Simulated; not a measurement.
# In: what a guessed cell relaxes into, part 2 of 2

The task: take a trial cell of In to zero force and stress.

DFT PBE, scalar-relativistic, plane waves, PAW. Earlier steps stand in the parts before.

### 4 Relaxation on the finer mesh

The end of the coarse run is made exact in the group found at a tolerance of 0.06 Å and reduced to its primitive cell.

The input, input.yaml:

```yaml
crystal:
  lattice:
    - [4.8952511694, 0.0, 0.0]
    - [-2.4476255847, 4.2394118706, 0.0]
    - [0.0, 0.0, 6.6274612623]
  atoms:
    - { symbol: In, position: [0.0, 0.0, 0.7726612066] }
    - { symbol: In, position: [0.0, 0.0, 0.2273387934] }
    - { symbol: In, position: [0.3333333333, 0.6666666667, 0.6045329418] }
    - { symbol: In, position: [0.6666666667, 0.3333333333, 0.3954670582] }
basis:
  ecutwfc: 420
kpoints:
  mp_grid: { grid: [12, 12, 8] }
hamiltonian:
  xc: pbe
scf:
  occupations: { method: gaussian, width: 0.1 }
output:
  forces: true
  stress: true
  eigenvalues: true
relax:
  adjacent_minimum: "off"
  f_tol: 0.01
  max_steps: 80
  cell: { stress_tol: 0.05 }
```

Run with:

```console
dft run input.yaml --threads 1 --pin off --max-ram 2560MiB --backend cpu --events-out ev --progress --plain --runs-dir out
```

What it wrote:

```text
Warning: RAYON_NUM_THREADS=1 ignored (pool sized by the plan → 1); use --threads N
Engine: dft, aarch64-unknown-linux-gnu
Pseudopotentials: kind: paw
Pseudopotential: In, paw, valence charge 13, recommended cutoff 420 eV (normal), In.paw
Functional definition: PBE
  parameter kappa = 0.804
  parameter beta = 0.06672455060314922
  exchange = pbe_x(kappa = kappa, mu = beta*pi^2/3)
  correlation = pbe_c(beta = beta)
Crystal: 4 atoms, lattice volume = 137.540 Å³
Basis set: ecut = 420 eV, 2681 PW (Γ), exchange–correlation on 72×72×90 points (8 copies of the dense FFT grid, shifted against one another)
Bands: 32, of which v1, the nominal top of the filled ones, is band 26 counted from 1 (25 counted from 0)
Symmetry: 12 space group operations
Space group: P-3m1 (ITA 164), of the structure as read, at distance tolerance 5.2e-5 Å
k-points: 131 of 1152
Non-local potential: In, projectors of the file, l = 0: 2, l = 1: 2, l = 2: 2, l = 3: 2
PAW form: soft (Blöchl's): semilocal exchange-correlation on the pseudo side does not see the compensation charge
PAW one-centre angular grid: In, 590 points (default); XC on 64 Gauss nodes
Initial density: superposition of atomic densities (neutral atoms: chi_scale 0, normalization atom), corrected by the library's trained network
Initial wavefunctions: pseudopotential atomic-orbital guess
Functional: x = pbe(κ = 0.804, μ = 0.2195149727645171), c = pbe(β = 0.06672455060314922)
SCF iter   1: F=—  HF=-22390.819830 eV  |F-HF|=—  |Δ(HF+E_count)|=         —  Δρ=8.65e-4  dr2=1.51e-3  ethr=1.77e-3  ⟨swp⟩=6.3  Hψ=17321  notcnv=0
preconditioner: auto → LDOS  [metal: Δε(μ)=0.006 eV  Ē_g=14.652 eV  σ=0.100 eV  W_gap=0.03  n_scr=22 (ndim 8)  ℏωp=22.8 eV  f_vac=0.107  D(μ)=1.82/eV (n_scr^D=8)  β→1.0]
SCF iter   2: F=—  HF=-22390.816671 eV  |F-HF|=—  |Δ(HF+E_count)|=   3.16e-3  Δρ=1.16e-3  dr2=1.59e-3  ethr=2.91e-6  ⟨swp⟩=2.0  Hψ=8652  notcnv=0
SCF iter   3: F=—  HF=-22390.816081 eV  |F-HF|=—  |Δ(HF+E_count)|=   5.90e-4  Δρ=1.58e-4  dr2=5.65e-5  ethr=2.91e-6  ⟨swp⟩=2.0  Hψ=7410  notcnv=0
SCF iter   4: F=—  HF=-22390.816080 eV  |F-HF|=—  |Δ(HF+E_count)|=   1.29e-6  Δρ=8.95e-5  dr2=1.10e-5  ethr=1.09e-7  ⟨swp⟩=2.0  Hψ=7422  notcnv=0
SCF iter   5: F=—  HF=-22390.816075 eV  |F-HF|=—  |Δ(HF+E_count)|=   4.29e-6  Δρ=1.60e-5  dr2=4.26e-7  ethr=2.12e-8  ⟨swp⟩=2.0  Hψ=7400  notcnv=0
SCF iter   6: F=-22390.816076 eV  HF=-22390.816076 eV  |F-HF|=2.68e-9  |Δ(HF+E_count)|=   4.03e-7  Δρ=3.45e-6  dr2=2.21e-8  ethr=1.92e-10  ⟨swp⟩=9.3  Hψ=19267  notcnv=0
SCF 1 converged in 6 iterations: F = -22390.816076 eV  dr2 = 2.21e-8
relax step   1: F+E_penalty+E_count = -22390.81607584 eV  Δ(F+E_penalty+E_count) = +0.000e0 eV  max|allowed force component| = 2.777e-2 eV/Å  Δτ_max = 0.0000 Å  P = +0.119 GPa  Ω = 137.540 Å³  (6 SCF iters, dr2 threshold 1.00e-7 eV, accepted)
Crystal: 4 atoms, lattice volume = 138.190 Å³
Basis set: ecut = 420 eV, 2693 PW (Γ), exchange–correlation on 72×72×90 points (8 copies of the dense FFT grid, shifted against one another)
Initial density: handed on by an earlier stage of this run
Initial wavefunctions: those handed on with the density
iter 1 solved again at ethr=1.29e-7 eV; its pass at ethr=3.10e-3 eV (dr2=6.71e-5 eV) is discarded
SCF iter   1: F=—  HF=-22390.817413 eV  |F-HF|=—  |Δ(HF+E_count)|=         —  Δρ=2.02e-4  dr2=6.45e-5  ethr=1.29e-7  ⟨swp⟩=3.0  Hψ=26406  notcnv=0
preconditioner: auto → LDOS  [metal: Δε(μ)=0.014 eV  Ē_g=14.634 eV  σ=0.100 eV  W_gap=0.08  n_scr=22 (ndim 8)  ℏωp=22.8 eV  f_vac=0.108  D(μ)=1.88/eV (n_scr^D=8)  β→1.0]
SCF iter   2: F=—  HF=-22390.817406 eV  |F-HF|=—  |Δ(HF+E_count)|=   7.14e-6  Δρ=8.57e-5  dr2=9.31e-6  ethr=1.24e-7  ⟨swp⟩=2.0  Hψ=7483  notcnv=0
SCF iter   3: F=—  HF=-22390.817405 eV  |F-HF|=—  |Δ(HF+E_count)|=   1.32e-6  Δρ=4.98e-5  dr2=4.44e-6  ethr=1.79e-8  ⟨swp⟩=2.0  Hψ=7594  notcnv=0
SCF iter   4: F=—  HF=-22390.817404 eV  |F-HF|=—  |Δ(HF+E_count)|=   1.26e-6  Δρ=2.04e-5  dr2=5.29e-7  ethr=8.55e-9  ⟨swp⟩=2.5  Hψ=7328  notcnv=0
SCF iter   5: F=-22390.817403 eV  HF=-22390.817403 eV  |F-HF|=4.10e-8  |Δ(HF+E_count)|=   2.05e-7  Δρ=4.80e-6  dr2=4.90e-8  ethr=6.29e-10  ⟨swp⟩=5.0  Hψ=14665  notcnv=0
SCF 2 converged in 5 iterations: F = -22390.817403 eV  dr2 = 4.90e-8
relax step   2: F+E_penalty+E_count = -22390.81740343 eV  Δ(F+E_penalty+E_count) = -1.328e-3 eV  max|allowed force component| = 7.582e-3 eV/Å  Δτ_max = 0.0037 Å  P = +0.037 GPa  Ω = 138.190 Å³  energy of the carried Pulay correction = -1.263e-4 eV  (5 SCF iters, dr2 threshold 3.27e-7 eV, accepted)
Crystal: 4 atoms, lattice volume = 138.932 Å³
iter 1 solved again at ethr=4.95e-7 eV; its pass at ethr=3.10e-3 eV (dr2=2.57e-4 eV) is discarded
SCF iter   1: F=—  HF=-22390.818898 eV  |F-HF|=—  |Δ(HF+E_count)|=         —  Δρ=3.56e-4  dr2=2.40e-4  ethr=4.95e-7  ⟨swp⟩=2.6  Hψ=25027  notcnv=0
preconditioner: auto → LDOS  [metal: Δε(μ)=0.012 eV  Ē_g=14.621 eV  σ=0.100 eV  W_gap=0.07  n_scr=22 (ndim 8)  ℏωp=22.7 eV  f_vac=0.110  D(μ)=1.99/eV (n_scr^D=8)  β→1.0]
SCF iter   2: F=—  HF=-22390.818850 eV  |F-HF|=—  |Δ(HF+E_count)|=   4.84e-5  Δρ=1.21e-4  dr2=1.86e-5  ethr=4.62e-7  ⟨swp⟩=3.0  Hψ=7658  notcnv=0
SCF iter   3: F=—  HF=-22390.818849 eV  |F-HF|=—  |Δ(HF+E_count)|=   8.86e-7  Δρ=8.74e-5  dr2=9.07e-6  ethr=3.57e-8  ⟨swp⟩=2.0  Hψ=7596  notcnv=0
SCF iter   4: F=—  HF=-22390.818845 eV  |F-HF|=—  |Δ(HF+E_count)|=   3.93e-6  Δρ=1.08e-5  dr2=1.82e-7  ethr=1.74e-8  ⟨swp⟩=2.0  Hψ=7573  notcnv=0
SCF iter   5: F=-22390.818845 eV  HF=-22390.818845 eV  |F-HF|=5.24e-9  |Δ(HF+E_count)|=   5.04e-8  Δρ=2.56e-6  dr2=1.04e-8  ethr=1.68e-10  ⟨swp⟩=5.7  Hψ=15831  notcnv=0
SCF 3 converged in 5 iterations: F = -22390.818845 eV  dr2 = 1.04e-8
relax step   3: F+E_penalty+E_count = -22390.81884475 eV  Δ(F+E_penalty+E_count) = -1.441e-3 eV  max|allowed force component| = 6.640e-3 eV/Å  Δτ_max = 0.0086 Å  P = -0.082 GPa  Ω = 138.932 Å³  energy of the carried Pulay correction = -2.689e-4 eV  (5 SCF iters, dr2 threshold 8.74e-8 eV, accepted)
Crystal: 4 atoms, lattice volume = 138.748 Å³
Basis set: ecut = 420 eV, 2627 PW (Γ), exchange–correlation on 72×72×90 points (8 copies of the dense FFT grid, shifted against one another)
iter 1 solved again at ethr=1.98e-6 eV; its pass at ethr=3.10e-3 eV (dr2=1.03e-3 eV) is discarded
SCF iter   1: F=—  HF=-22390.820374 eV  |F-HF|=—  |Δ(HF+E_count)|=         —  Δρ=7.57e-4  dr2=1.03e-3  ethr=1.98e-6  ⟨swp⟩=2.0  Hψ=25772  notcnv=0
preconditioner: auto → LDOS  [metal: Δε(μ)=0.032 eV  Ē_g=14.627 eV  σ=0.100 eV  W_gap=0.18  n_scr=22 (ndim 8)  ℏωp=22.7 eV  f_vac=0.109  D(μ)=1.73/eV (n_scr^D=8)  β→1.0]
SCF iter   2: F=—  HF=-22390.820228 eV  |F-HF|=—  |Δ(HF+E_count)|=   1.46e-4  Δρ=3.13e-4  dr2=1.39e-4  ethr=1.98e-6  ⟨swp⟩=2.0  Hψ=7575  notcnv=0
SCF iter   3: F=—  HF=-22390.820211 eV  |F-HF|=—  |Δ(HF+E_count)|=   1.64e-5  Δρ=2.01e-4  dr2=7.52e-5  ethr=2.67e-7  ⟨swp⟩=2.0  Hψ=7593  notcnv=0
SCF iter   4: F=—  HF=-22390.820180 eV  |F-HF|=—  |Δ(HF+E_count)|=   3.10e-5  Δρ=3.71e-5  dr2=1.72e-6  ethr=1.45e-7  ⟨swp⟩=2.0  Hψ=7572  notcnv=0
SCF iter   5: F=—  HF=-22390.820180 eV  |F-HF|=—  |Δ(HF+E_count)|=   8.27e-8  Δρ=9.41e-6  dr2=2.21e-7  ethr=3.31e-9  ⟨swp⟩=2.0  Hψ=7556  notcnv=0
SCF iter   6: F=-22390.820180 eV  HF=-22390.820180 eV  |F-HF|=4.14e-9  |Δ(HF+E_count)|=   2.10e-8  Δρ=1.70e-6  dr2=2.76e-9  ethr=8.52e-11  ⟨swp⟩=6.3  Hψ=16176  notcnv=0
SCF 4 converged in 6 iterations: F = -22390.820180 eV  dr2 = 2.76e-9
relax step   4: F+E_penalty+E_count = -22390.82018036 eV  Δ(F+E_penalty+E_count) = -1.336e-3 eV  max|allowed force component| = 3.881e-2 eV/Å  Δτ_max = 0.0227 Å  P = +0.003 GPa  Ω = 138.748 Å³  energy of the carried Pulay correction = -2.337e-4 eV  (6 SCF iters, dr2 threshold 4.43e-8 eV, accepted)
Crystal: 4 atoms, lattice volume = 138.709 Å³
Basis set: ecut = 420 eV, 2639 PW (Γ), exchange–correlation on 72×72×90 points (8 copies of the dense FFT grid, shifted against one another)
iter 1 solved again at ethr=4.80e-7 eV; its pass at ethr=3.10e-3 eV (dr2=2.50e-4 eV) is discarded
SCF iter   1: F=—  HF=-22390.820086 eV  |F-HF|=—  |Δ(HF+E_count)|=         —  Δρ=5.42e-4  dr2=2.48e-4  ethr=4.80e-7  ⟨swp⟩=2.9  Hψ=24661  notcnv=0
preconditioner: auto → LDOS  [metal: Δε(μ)=0.012 eV  Ē_g=14.624 eV  σ=0.100 eV  W_gap=0.07  n_scr=22 (ndim 8)  ℏωp=22.7 eV  f_vac=0.107  D(μ)=1.69/eV (n_scr^D=2)  β→1.0]
SCF iter   2: F=—  HF=-22390.820071 eV  |F-HF|=—  |Δ(HF+E_count)|=   1.53e-5  Δρ=2.13e-4  dr2=7.33e-5  ethr=4.77e-7  ⟨swp⟩=2.0  Hψ=7588  notcnv=0
SCF iter   3: F=—  HF=-22390.820049 eV  |F-HF|=—  |Δ(HF+E_count)|=   2.20e-5  Δρ=9.48e-5  dr2=2.35e-5  ethr=1.41e-7  ⟨swp⟩=2.0  Hψ=7590  notcnv=0
SCF iter   4: F=—  HF=-22390.820044 eV  |F-HF|=—  |Δ(HF+E_count)|=   5.07e-6  Δρ=4.30e-5  dr2=3.32e-6  ethr=4.52e-8  ⟨swp⟩=2.8  Hψ=7593  notcnv=0
SCF iter   5: F=—  HF=-22390.820043 eV  |F-HF|=—  |Δ(HF+E_count)|=   1.02e-6  Δρ=9.35e-6  dr2=1.82e-7  ethr=6.38e-9  ⟨swp⟩=2.0  Hψ=7331  notcnv=0
SCF iter   6: F=-22390.820043 eV  HF=-22390.820043 eV  |F-HF|=1.20e-9  |Δ(HF+E_count)|=   3.24e-8  Δρ=1.26e-6  dr2=2.60e-9  ethr=1.81e-10  ⟨swp⟩=4.4  Hψ=12919  notcnv=0
SCF 5 converged in 6 iterations: F = -22390.820043 eV  dr2 = 2.60e-9
relax step   5: F+E_penalty+E_count = -22390.82004278 eV  Δ(F+E_penalty+E_count) = +1.376e-4 eV  max|allowed force component| = 2.207e-2 eV/Å  Δτ_max = 0.0158 Å  P = -0.084 GPa  Ω = 138.709 Å³  energy of the carried Pulay correction = -2.262e-4 eV  (6 SCF iters, dr2 threshold 9.41e-8 eV, rejected (line search))
Crystal: 4 atoms, lattice volume = 138.422 Å³
Basis set: ecut = 420 eV, 2615 PW (Γ), exchange–correlation on 72×72×90 points (8 copies of the dense FFT grid, shifted against one another)
iter 1 solved again at ethr=1.35e-7 eV; its pass at ethr=3.10e-3 eV (dr2=7.02e-5 eV) is discarded
SCF iter   1: F=—  HF=-22390.820719 eV  |F-HF|=—  |Δ(HF+E_count)|=         —  Δρ=2.80e-4  dr2=7.35e-5  ethr=1.35e-7  ⟨swp⟩=3.0  Hψ=25004  notcnv=0
preconditioner: auto → LDOS  [metal: Δε(μ)=0.030 eV  Ē_g=14.634 eV  σ=0.100 eV  W_gap=0.16  n_scr=22 (ndim 8)  ℏωp=22.8 eV  f_vac=0.108  D(μ)=1.76/eV (n_scr^D=8)  β→1.0]
SCF iter   2: F=—  HF=-22390.820703 eV  |F-HF|=—  |Δ(HF+E_count)|=   1.60e-5  Δρ=1.04e-4  dr2=1.64e-5  ethr=1.35e-7  ⟨swp⟩=2.0  Hψ=7586  notcnv=0
SCF iter   3: F=—  HF=-22390.820703 eV  |F-HF|=—  |Δ(HF+E_count)|=   5.79e-8  Δρ=5.22e-5  dr2=6.71e-6  ethr=3.16e-8  ⟨swp⟩=2.0  Hψ=7592  notcnv=0
SCF iter   4: F=—  HF=-22390.820702 eV  |F-HF|=—  |Δ(HF+E_count)|=   1.30e-6  Δρ=2.43e-5  dr2=1.10e-6  ethr=1.29e-8  ⟨swp⟩=2.5  Hψ=7607  notcnv=0
SCF iter   5: F=—  HF=-22390.820700 eV  |F-HF|=—  |Δ(HF+E_count)|=   1.57e-6  Δρ=5.57e-6  dr2=6.72e-8  ethr=2.11e-9  ⟨swp⟩=2.0  Hψ=7312  notcnv=0
SCF iter   6: F=—  HF=-22390.820700 eV  |F-HF|=—  |Δ(HF+E_count)|=   1.68e-8  Δρ=7.19e-7  dr2=7.78e-10  ethr=1.29e-10  ⟨swp⟩=2.0  Hψ=7586  notcnv=0
SCF iter   7: F=-22390.820700 eV  HF=-22390.820700 eV  |F-HF|=1.46e-11  |Δ(HF+E_count)|=  4.29e-10  Δρ=1.03e-7  dr2=1.97e-11  ethr=1.00e-12  ⟨swp⟩=3.4  Hψ=16573  notcnv=0
SCF 6 converged in 7 iterations: F = -22390.820700 eV  dr2 = 1.97e-11
relax step   6: F+E_penalty+E_count = -22390.82070013 eV  Δ(F+E_penalty+E_count) = -5.198e-4 eV  max|allowed force component| = 1.872e-3 eV/Å  Δτ_max = 0.0081 Å  P = +0.003 GPa  Ω = 138.422 Å³  energy of the carried Pulay correction = -1.711e-4 eV  (7 SCF iters, accepted)
Basis set: ecut = 420 eV, 2615 PW (Γ), exchange–correlation on 72×72×96 points (8 copies of the dense FFT grid, shifted against one another)
Initial wavefunctions: pseudopotential atomic-orbital guess (no wavefunctions were taken with the density)
iter 1 solved again at ethr=4.62e-7 eV; its pass at ethr=3.10e-3 eV (dr2=2.40e-4 eV) is discarded
SCF iter   1: F=—  HF=-22390.820825 eV  |F-HF|=—  |Δ(HF+E_count)|=         —  Δρ=4.09e-5  dr2=3.70e-7  ethr=4.62e-7  ⟨swp⟩=2.4  Hψ=26088  notcnv=0
eigensolver tolerance schedule: the retry pair's looser diagonalisation over-reported the residual by 648.69 of it (diagonalisation noise at 0.11 of the residual, at the tolerance the schedule requests for it); recorded, not acted on — ethr = c·dr2/N_el stays at c = 1.0e-1
preconditioner: auto → LDOS  [metal: Δε(μ)=0.030 eV  Ē_g=14.633 eV  σ=0.100 eV  W_gap=0.17  n_scr=22 (ndim 8)  ℏωp=22.8 eV  f_vac=0.107  D(μ)=1.76/eV (n_scr^D=8)  β→1.0]
SCF iter   2: F=—  HF=-22390.820830 eV  |F-HF|=—  |Δ(HF+E_count)|=   4.64e-6  Δρ=9.44e-6  dr2=7.48e-8  ethr=7.11e-10  ⟨swp⟩=2.1  Hψ=7670  notcnv=0
SCF iter   3: F=—  HF=-22390.820830 eV  |F-HF|=—  |Δ(HF+E_count)|=   2.94e-8  Δρ=3.71e-6  dr2=1.45e-8  ethr=1.44e-10  ⟨swp⟩=2.0  Hψ=7586  notcnv=0
SCF iter   4: F=—  HF=-22390.820830 eV  |F-HF|=—  |Δ(HF+E_count)|=   5.26e-9  Δρ=7.96e-7  dr2=6.62e-10  ethr=2.78e-11  ⟨swp⟩=2.0  Hψ=6984  notcnv=0
SCF iter   5: F=-22390.820830 eV  HF=-22390.820830 eV  |F-HF|=7.28e-12  |Δ(HF+E_count)|=  1.96e-10  Δρ=1.10e-7  dr2=1.35e-11  ethr=1.00e-12  ⟨swp⟩=3.2  Hψ=16557  notcnv=0
SCF 7 converged in 5 iterations: F = -22390.820830 eV  dr2 = 1.35e-11
relax step   7: F+E_penalty+E_count = -22390.82082952 eV  Δ(F+E_penalty+E_count) = -1.294e-4 eV  max|allowed force component| = 1.874e-3 eV/Å  Δτ_max = 0.0000 Å  P = +0.001 GPa  Ω = 138.422 Å³  stress off target by 1.89e-3 GPa  SCF on the basis re-selected at this cell (its energy is not comparable with the rows above)  (5 SCF iters)
basis re-selected at this cell: Δ(F+E_penalty+E_count) = -1.294e-4 eV, ΔP = -0.002 GPa vs the last step (what re-selecting the basis moved, of the pressure what is left beyond the Pulay correction that the steps carried, after the strain that the cell walked since its last selection, with what the two solves' SCF thresholds leave and, on support functions, any second-order correction that the steps lacked; it is no measure of the basis error at this ecutwfc). The dense FFT grid was sized anew with the basis: this SCF ran on 36×36×48 points, the steps before it on 36×36×45, so part of this shift can come from that change (see relax.cell in the input reference). This SCF's stress stands 1.89e-3 GPa from its target on what of the cell is left free (relax.cell.stress_tol is 5.00e-2 GPa) and its largest allowed force component is 1.87e-3 eV/Å (relax.f_tol is 1.00e-2 eV/Å): within both
SCF converged after 5 iterations
Free energy (F): -22390.820830 eV
Harris-Foulkes:  -22390.820830 eV  (|F-HF|=7.28e-12)
Internal energy: -22390.812023 eV  (E = F + TS)
E sigma→0 (E₀):  -22390.816426 eV
Entropy (-TS):   -0.008807 eV (-2.202 meV/atom)
Fermi energy:    6.841815 eV
--- Per-component energies (eV) ---
  E_band       = -271.995843
  E_kinetic    = 963.751072
  E_local      = -5673.899134  (includes V_loc(G=0)·N_el)
  E_nonlocal   = 1463.517460
  E_hartree    = 2284.151071
  E_xc         = -862.160997
  E_vxc        = -397.437696  (∫ρ·V_xc dr)
  E_paw        = -16608.649212  (= ΣΔE_a)
  E_vpaw       = -1196.230069  (= ΣTr[D̂ρ^β])
  E_aug_tail   = 0.000102  (compensation charges beyond the density's cutoff)
  E_ewald      = -3957.522385
  E_smearing   = -0.008807  (= −TS)
  E_closure    = -0.000000  (closes the sum)
  Σ components = -22390.820830   (vs F -22390.820830, Δ=0.00e0)
--- Forces (eV/Å), atoms counted from 1 ---
  atom   1  In     0.00000000    -0.00000000     0.00020293
  atom   2  In    -0.00000000     0.00000000    -0.00020293
  atom   3  In     0.00000000    -0.00000000     0.00187444
  atom   4  In    -0.00000000     0.00000000    -0.00187444
  max |Σ_I F_I| component: 4.63e-18 eV/Å
--- Stress (GPa, compression-positive) ---
        0.001892       0.000000      -0.000000
       -0.000000       0.001892       0.000000
       -0.000000       0.000000      -0.000611
  P = ⅓ Tr σ = 0.0011 GPa (0.011 kbar)
--- Band table (eV; the first three rows and the last of 131) ---
  k-point 0: bands = ["-8.0503", "-8.0503", "-7.9720", "-7.9720", "-7.9446", "-7.9044", "-7.9044", "-7.7776", "-7.7685", "-7.7685", "-7.6772", "-7.6262", "-7.6262", "-7.6108", "-7.6108", "-7.5989", "-7.5390", "-7.5390", "-7.4222", "-7.4222", "-1.8491", "1.4058", "2.7842", "7.5359", "7.5359", "7.6167", "7.6167", "7.6942", "7.9033", "10.1563", "10.4780", "10.4780"]
  k-point 1: bands = ["-8.0527", "-8.0527", "-7.9653", "-7.9653", "-7.9374", "-7.9055", "-7.9055", "-7.7775", "-7.7702", "-7.7702", "-7.6810", "-7.6363", "-7.6363", "-7.6025", "-7.6025", "-7.6024", "-7.5414", "-7.5414", "-7.4197", "-7.4197", "-1.8207", "1.1277", "3.1624", "7.5166", "7.5231", "7.5231", "7.6755", "7.6755", "8.0262", "9.8668", "10.2787", "10.2787"]
  k-point 2: bands = ["-8.0574", "-8.0574", "-7.9496", "-7.9496", "-7.9183", "-7.9071", "-7.9071", "-7.7773", "-7.7769", "-7.7769", "-7.6929", "-7.6485", "-7.6485", "-7.6098", "-7.5936", "-7.5936", "-7.5466", "-7.5466", "-7.4141", "-7.4141", "-1.7450", "0.6749", "3.9171", "7.1203", "7.5162", "7.5162", "7.8080", "7.8080", "8.2298", "9.4418", "9.8750", "9.8750"]
  k-point 130: bands = ["-7.9989", "-7.9989", "-7.9677", "-7.9194", "-7.8897", "-7.8897", "-7.7898", "-7.7552", "-7.7552", "-7.7383", "-7.7383", "-7.6835", "-7.6835", "-7.6613", "-7.6012", "-7.6012", "-7.5658", "-7.5396", "-7.5015", "-7.5015", "1.4208", "1.4376", "1.4376", "1.6807", "5.0525", "5.0525", "8.3960", "8.8198", "9.7781", "9.7781", "11.2799", "11.2799"]
--- Relaxed structure (6 steps of the walk, 5 accepted, 1 SCFs on fresh bases) ---
  F+E_penalty+E_count = -22390.82082952 eV   max|allowed force component| = 1.874e-3 eV/Å   (the final SCF, on the basis selected at the relaxed cell)
  cell:  # Å, volume = 138.4224 Å³
    - [4.830429888270616, 4.611769415532707e-33, 7.379994847609414e-18]
    - [-2.415214944135308, 4.18327499444198, -3.689997423804709e-18]
    - [9.991444417454427e-18, -3.7091097119236615e-33, 6.8502122870388185]
  atoms:
    - { symbol: In, position: [3.422177896991454e-19, -3.3504018419035505e-33, 0.776076369257438] }
    - { symbol: In, position: [-3.422177896991457e-19, 3.615405377421345e-33, 0.2239236307425621] }
    - { symbol: In, position: [0.33333333333333337, 0.6666666666666669, 0.6003630844489148] }
    - { symbol: In, position: [0.6666666666666667, 0.33333333333333337, 0.39963691555108527] }
```

Run time: 3.3 min. Hardware: 1 thread of Arm Neoverse V2, shared host; peak memory 0.67 GiB.

Step by step:

| step | E - E(step 1) (eV/cell) | largest force component (eV/Å) | pressure (GPa) | volume (Å³) |
| --- | --- | --- | --- | --- |
| 1 | 0.0000 | 0.0278 | 0.12 | 137.54 |
| 2 | -0.0013 | 0.0076 | 0.04 | 138.19 |
| 3 | -0.0028 | 0.0066 | -0.08 | 138.93 |
| 4 | -0.0041 | 0.0388 | 0.00 | 138.75 |
| 5 | -0.0040 | 0.0221 | -0.08 | 138.71 |
| 6 | -0.0046 | 0.0019 | 0.00 | 138.42 |
| 7 | -0.0048 | 0.0019 | 0.00 | 138.42 |

Step 1 is the start. Step 7 repeats the geometry before it on a plane-wave basis chosen anew for that cell, so its energy need not be comparable with the rows above. Step 5 was tried and not accepted.

|  | before | after | change |
| --- | --- | --- | --- |
| a (Å) | 4.895 | 4.830 | -1.3 % |
| b (Å) | 4.895 | 4.830 | -1.3 % |
| c (Å) | 6.627 | 6.850 | +3.4 % |
| volume (Å³/atom) | 34.38 | 34.61 | +0.6 % |
| shortest distance (Å) | 3.013 | 3.038 | +0.8 % |
| space group (0.01 Å) | P-3m1 | P-3m1 | same |

Forces and stress were held to the start's 12 operations: a distortion of lower symmetry was not tested.

### 5 Outcome

The summary covers parts 1 to 2. Changes of volume or cell count from the first structure of part 1.

| quantity | value |
| --- | --- |
| symmetry at the end (tolerance 0.05 Å) | space group P-3m1 (No. 164) |
| conventional cell | a = 4.830 Å, b = 4.830 Å, c = 6.850 Å, α = 90.00°, β = 90.00°, γ = 120.00° |
| volume | 34.61 Å³/atom |
| energy over the standard state | +0.14 eV/atom |
| gap on the mesh | none (metal) |

The space group P-3m1 (No. 164) is kept, and the volume per atom grows by 24.6 % from the first guess. It lies above the element's standard state, so it is metastable at best. No finished test with a distortion of lower symmetry is shown, so the end may be a saddle point.
